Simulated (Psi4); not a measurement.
# BHLYP/def2-TZVP (density fitting, core potential) run of TaCl5 (tantalum pentachloride)

Aim: the vertical ionisation energy of TaCl5 (tantalum pentachloride) at BHLYP/def2-TZVP (density fitting, core potential), from 2 runs. Input form: a Python script.

The calculation is run with Psi4 1.11.

1 further run of the same task is left out (it didn't finish).

### 1 The system as given

The species is TaCl5 (6 atoms), meant as a singlet with charge 0. SMILES: `Cl[Ta](Cl)(Cl)(Cl)Cl`. Geometry: relaxed at PBE0-D4/def2-TZVP.

Bond lengths: Cl1–Ta2 2.274 Å, Ta2–Cl3 2.320 Å, Ta2–Cl4 2.320 Å, Ta2–Cl5 2.274 Å, Ta2–Cl6 2.274 Å. Angles: Cl1–Ta2–Cl3 90.0°, Cl1–Ta2–Cl4 90.0°, Cl1–Ta2–Cl5 120.0°, Cl1–Ta2–Cl6 120.0°, Cl3–Ta2–Cl4 180.0°, Cl3–Ta2–Cl5 90.0°, Cl3–Ta2–Cl6 90.0°, Cl4–Ta2–Cl5 90.0°, Cl4–Ta2–Cl6 90.0°, Cl5–Ta2–Cl6 120.0°.

### 2 A single-point energy at BHLYP/def2-TZVP (density fitting, core potential)

cl5ta.py reads:

```python
import psi4

psi4.set_memory('2200 MB')
psi4.set_num_threads(1)
psi4.set_output_file('cl5ta.out', False)

geom = psi4.geometry("""
0 1
Cl    -1.78743525    -3.27353477     2.13363308
Ta    -0.00001890     0.00003779     0.00000000
Cl     0.16746753    -2.45613374    -3.62789621
Cl    -0.16797776     2.45624712     3.62783952
Cl     4.27469277     0.42601986    -0.09087693
Cl    -2.48672840     2.84734484    -2.04268056
units bohr
symmetry c1
""")

psi4.set_options({
    'puream': True,
    'e_convergence': 1e-09,
    'd_convergence': 1e-08,
    'scf_type': 'df',
    'dft_radial_points': 99,
    'dft_spherical_points': 590,
})

e_tot, wfn = psi4.energy("bhhlyp/def2-TZVP", return_wfn=True)
psi4.oeprop(wfn, "WIBERG_LOWDIN_INDICES", "LOWDIN_CHARGES", "QUADRUPOLE")
print('E =', round(e_tot, 9))
```

Launch:

```
$ python cl5ta.py
```

cl5ta.out (excerpt; [...] marks lines left out):

```text
[...]
    !!!  WARNING: ECP capability is in beta. Please check occupations closely.  !!!
[...]
  Running in c1 symmetry.
[...]
  Nuclear repulsion =  687.025810187545972
[...]
  Multiplicity = 1
[...]
  Nalpha       = 49
  Nbeta        = 49
[...]
    Number of basis functions: 225
[...]
   @DF-RKS iter   1: -2358.04920647419704   -1.18589e-01   3.34036e-03 DIIS/ADIIS
[...]
   @DF-RKS iter  12: -2358.27198894839103   -1.45519e-11   4.71222e-09 DIIS
[...]
    Orbital Energies [Eh]
    ---------------------
    Doubly Occupied:
       1A   -102.826611     2A   -102.826595     3A   -102.826591
       4A   -102.801301     5A   -102.801296     6A     -9.915443
       7A     -9.915428     8A     -9.915423     9A     -9.890429
      10A     -9.890424    11A     -7.563393    12A     -7.563376
      13A     -7.563373    14A     -7.561715    15A     -7.561699
      16A     -7.561696    17A     -7.560928    18A     -7.560912
      19A     -7.560909    20A     -7.537865    21A     -7.537862
      22A     -7.536578    23A     -7.536578    24A     -7.536575
      25A     -7.536575    26A     -3.061227    27A     -1.736728
      28A     -1.736726    29A     -1.733178    30A     -0.973424
      31A     -0.953919    32A     -0.953906    33A     -0.941277
      34A     -0.926473    35A     -0.516274    36A     -0.502599
[...]
  @DF-RKS Final Energy: -2358.27198894839103
   => Energetics <=
    Nuclear Repulsion Energy =            687.0258101875459715
    One-Electron Energy =               -4643.1383269099778772
    Two-Electron Energy =                1673.8660180547556138
    DFT Exchange-Correlation Energy =     -76.0254902807150614
    Empirical Dispersion Energy =           0.0000000000000000
    VV10 Nonlocal Energy =                  0.0000000000000000
    Total Energy =                      -2358.2719889483910265
[...]
 Multipole Moments:
 ------------------------------------------------------------------------------------
     Multipole            Electronic (a.u.)      Nuclear  (a.u.)        Total (a.u.)
 ------------------------------------------------------------------------------------
 L = 1.  Multiply by 2.5417464519 to convert [e a0] to [Debye]
 Dipole X            :         -0.0006462            0.0008355            0.0001893
 Dipole Y            :          0.0018550           -0.0018099            0.0000451
 Dipole Z            :         -0.0001116            0.0001393            0.0000277
 Magnitude           :                                                    0.0001966
 L = 2.  Multiply by 1.3450342976 to convert [e a0^2] to [Debye ang]
 Quadrupole XX       :       -535.2937230          471.0360525          -64.2576705
 Quadrupole XY       :          4.0466596           -3.9466412            0.1000184
[...]
```

On the terminal:

```text
E = -2358.271988948
```

Wall time 50 s (1 thread of Intel Xeon Platinum 8259CL at 2.50GHz (Skylake/Cascade Lake), shared host); peak memory 1.2 GiB.

### 3 The doublet cation: energy and forces at UBHLYP/def2-TZVP (density fitting, core potential)

cl5ta.xyz reads:

```xyz
6
Cl5Ta
Cl    -0.945870    -1.732280     1.129070
Ta    -0.000010     0.000020     0.000000
Cl     0.088620    -1.299730    -1.919800
Cl    -0.088890     1.299790     1.919770
Cl     2.262070     0.225440    -0.048090
Cl    -1.315920     1.506750    -1.080940
```

job.py reads:

```python
import psi4

psi4.set_memory('2200 MB')
psi4.set_num_threads(1)
psi4.set_output_file('psi4.out', False)

with open('cl5ta.xyz') as f:
    atoms = ''.join(f.readlines()[2:])
m = psi4.geometry('1 2\n' + atoms + 'symmetry c1')

options = {'basis': 'def2-TZVP', 'reference': 'uks', 'puream': True, 'e_convergence': 1e-09, 'd_convergence': 1e-08, 'scf_type': 'df', 'dft_radial_points': 99, 'dft_spherical_points': 590, 'maxiter': 100}
psi4.set_options(options)

e, wfn = psi4.gradient('bhhlyp', molecule=m, return_wfn=True)
psi4.oeprop(wfn, 'LOWDIN_CHARGES', 'QUADRUPOLE', 'MAYER_INDICES', title='BHHLYP')
print('gradient / Eh bohr^-1')
print(e.np.round(6))
print(f'energy = {wfn.energy():.10f} Eh')
```

Launch:

```
$ python job.py
```

psi4.out (excerpt; [...] marks lines left out):

```text
[...]
  Running in c1 symmetry.
[...]
  Nuclear repulsion =  687.025809757522211
[...]
  Multiplicity = 2
[...]
  Nalpha       = 49
  Nbeta        = 48
[...]
    Number of basis functions: 225
[...]
   @DF-UKS iter   1: -2357.63665612152272    2.71967e-01   3.15150e-03 ADIIS/DIIS
[...]
   @DF-UKS iter  39: -2357.85435964190947   -3.41061e-11   7.53018e-09 DIIS
[...]
   @S^2 Observed:                7.758142354E-01
[...]
  @DF-UKS Final Energy: -2357.85435964190947
   => Energetics <=
    Nuclear Repulsion Energy =            687.0258097575222109
    One-Electron Energy =               -4623.7886053564961912
    Two-Electron Energy =                1654.7389671618257125
    DFT Exchange-Correlation Energy =     -75.8305312047615558
    Empirical Dispersion Energy =           0.0000000000000000
    VV10 Nonlocal Energy =                  0.0000000000000000
    Total Energy =                      -2357.8543596419094683
[...]
  -Total Gradient:
     Atom            X                  Y                   Z
    ------   -----------------  -----------------  -----------------
       1       -0.003820760941    -0.010499611947     0.006922051825
       2        0.042666674476     0.004317295377    -0.000838870594
       3       -0.012213102283     0.002068248434     0.005083429703
       4       -0.011775183894    -0.004499628181    -0.004617014870
       5       -0.008777928372    -0.000879978418     0.000167866569
       6       -0.006088832246     0.009505266531    -0.006725714358
[...]
 Multipole Moments:
 ------------------------------------------------------------------------------------
     Multipole            Electronic (a.u.)      Nuclear  (a.u.)        Total (a.u.)
 ------------------------------------------------------------------------------------
 L = 1.  Multiply by 2.5417464519 to convert [e a0] to [Debye]
 Dipole X            :          0.7707119            0.0008354            0.7715473
 Dipole Y            :          0.0795559           -0.0018101            0.0777458
 Dipole Z            :         -0.0155488            0.0001392           -0.0154095
 Magnitude           :                                                    0.7756076
 L = 2.  Multiply by 1.3450342976 to convert [e a0^2] to [Debye ang]
 Quadrupole XX       :       -524.1038925          471.0360537          -53.0678388
 Quadrupole XY       :          4.3554555           -3.9466411            0.4088144
[...]
```

Standard output:

```text
gradient / Eh bohr^-1
[[-0.003821 -0.0105    0.006922]
 [ 0.042667  0.004317 -0.000839]
 [-0.012213  0.002068  0.005083]
 [-0.011775 -0.0045   -0.004617]
 [-0.008778 -0.00088   0.000168]
 [-0.006089  0.009505 -0.006726]]
energy = -2357.8543596419 Eh
```

Run time: 4.3 min. Hardware: 1 thread of Intel Xeon Platinum 8259CL at 2.50GHz (Skylake/Cascade Lake), shared host; peak memory 1.2 GiB.

### 4 Summary of results

At BHLYP/def2-TZVP (density fitting, core potential):

```
                                          quantity           value
                       singlet TaCl5: total energy  -2358.27199 Eh
                      singlet TaCl5: dipole moment          0.00 D
                        singlet TaCl5: HOMO energy       -10.40 eV
                        singlet TaCl5: LUMO energy        -2.86 eV
                      singlet TaCl5: HOMO–LUMO gap         7.54 eV
                      doublet cation: total energy  -2357.85436 Eh
doublet cation: HOMO energy (highest over α and β)       -14.87 eV
 doublet cation: LUMO energy (lowest over α and β)       -12.31 eV
                              doublet cation: ⟨S²⟩           0.776
          doublet cation: largest force on an atom      2.206 eV/Å
vertical ionisation energy (to the doublet cation)       11.364 eV
```

The vertical ionisation energy comes to 11.36 eV (262 kcal/mol). The negative HOMO energy of the first species, 10.40 eV, lies 0.97 eV below that difference.
